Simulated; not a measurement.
# FeTeS: the cost of one run

Program: an electronic-structure code. Level of theory: DFT PBE+D3(BJ), scalar-relativistic, plane waves, PAW. These are calculated values, not measurements.

### 1 The structure to begin with

The structure is trigonal, space group P3m1 (No. 156). Conventional cell: a = 3.458 Å, b = 3.458 Å, c = 22.933 Å, α = 90.00°, β = 90.00°, γ = 120.00°. Around Fe (site symmetry 3m) lie 3 Te at 2.48 Å and 3 S at 2.48 Å. S (site symmetry 3m) is surrounded by 3 Fe at 2.48 Å. Te (site symmetry 3m) is surrounded by 3 Fe at 2.48 Å.

Coordinates:

```cif
data_structure
_symmetry_space_group_name_H-M 'P3m1'
_symmetry_Int_Tables_number 156
_cell_length_a 3.4577
_cell_length_b 3.4577
_cell_length_c 22.9327
_cell_angle_alpha 90.000
_cell_angle_beta 90.000
_cell_angle_gamma 120.000
_cell_volume 237.45
loop_
_atom_site_label
_atom_site_type_symbol
_atom_site_symmetry_multiplicity
_atom_site_Wyckoff_symbol
_atom_site_fract_x
_atom_site_fract_y
_atom_site_fract_z
_atom_site_occupancy
Fe1 Fe 1 a 0.00000 0.00000 0.50000 1
S1 S 1 b 0.33333 0.66667 0.56394 1
Te1 Te 1 c 0.66667 0.33333 0.43606 1
```

Free-standing sheet.

### 2 Relaxing the sheet and its cell in the plane

Contents of input.yaml:

```yaml
crystal:
  lattice:
    - [3.45773472, 0.0, 0.0]
    - [-1.72886736, 2.99448611, 0.0]
    - [0.0, 0.0, 22.9327157887]
  atoms:
    - { symbol: Fe, position: [0.0, 0.0, 0.5], spin: 4.0 }
    - { symbol: S, position: [0.33333333, 0.66666667, 0.5639417463] }
    - { symbol: Te, position: [0.66666667, 0.33333333, 0.4360582537] }
basis:
  ecutwfc: 420.0
  fft_grid_basis: typed
kpoints:
  mp_grid: { grid: [12, 12, 1] }
hamiltonian:
  xc: pbe
  dispersion: d3bj
scf:
  occupations: { method: gaussian, width: 0.05 }
output:
  forces: true
  eigenvalues: true
  populations: true
  stress: true
efield:
  axis: 3
  dipole_correction: true
  ramp_width: 0.04
magnetization:
  spin_polarized: true
relax:
  adjacent_minimum: "off"
  f_tol: 0.02
  max_steps: 60
  cell: { fix: [c, alpha, beta], stress_tol: 0.05 }
```

On the command line:

```sh
$ dft run input.yaml --threads 1 --pin off --max-ram 2211MiB --backend cpu --events-out ev --progress --plain --runs-dir out
```

What time and memory should one allow on 1 thread of Intel Xeon Platinum 8259CL at 2.50GHz (Skylake/Cascade Lake), shared host?

About 4.6 min, with a peak of 0.64 GiB.
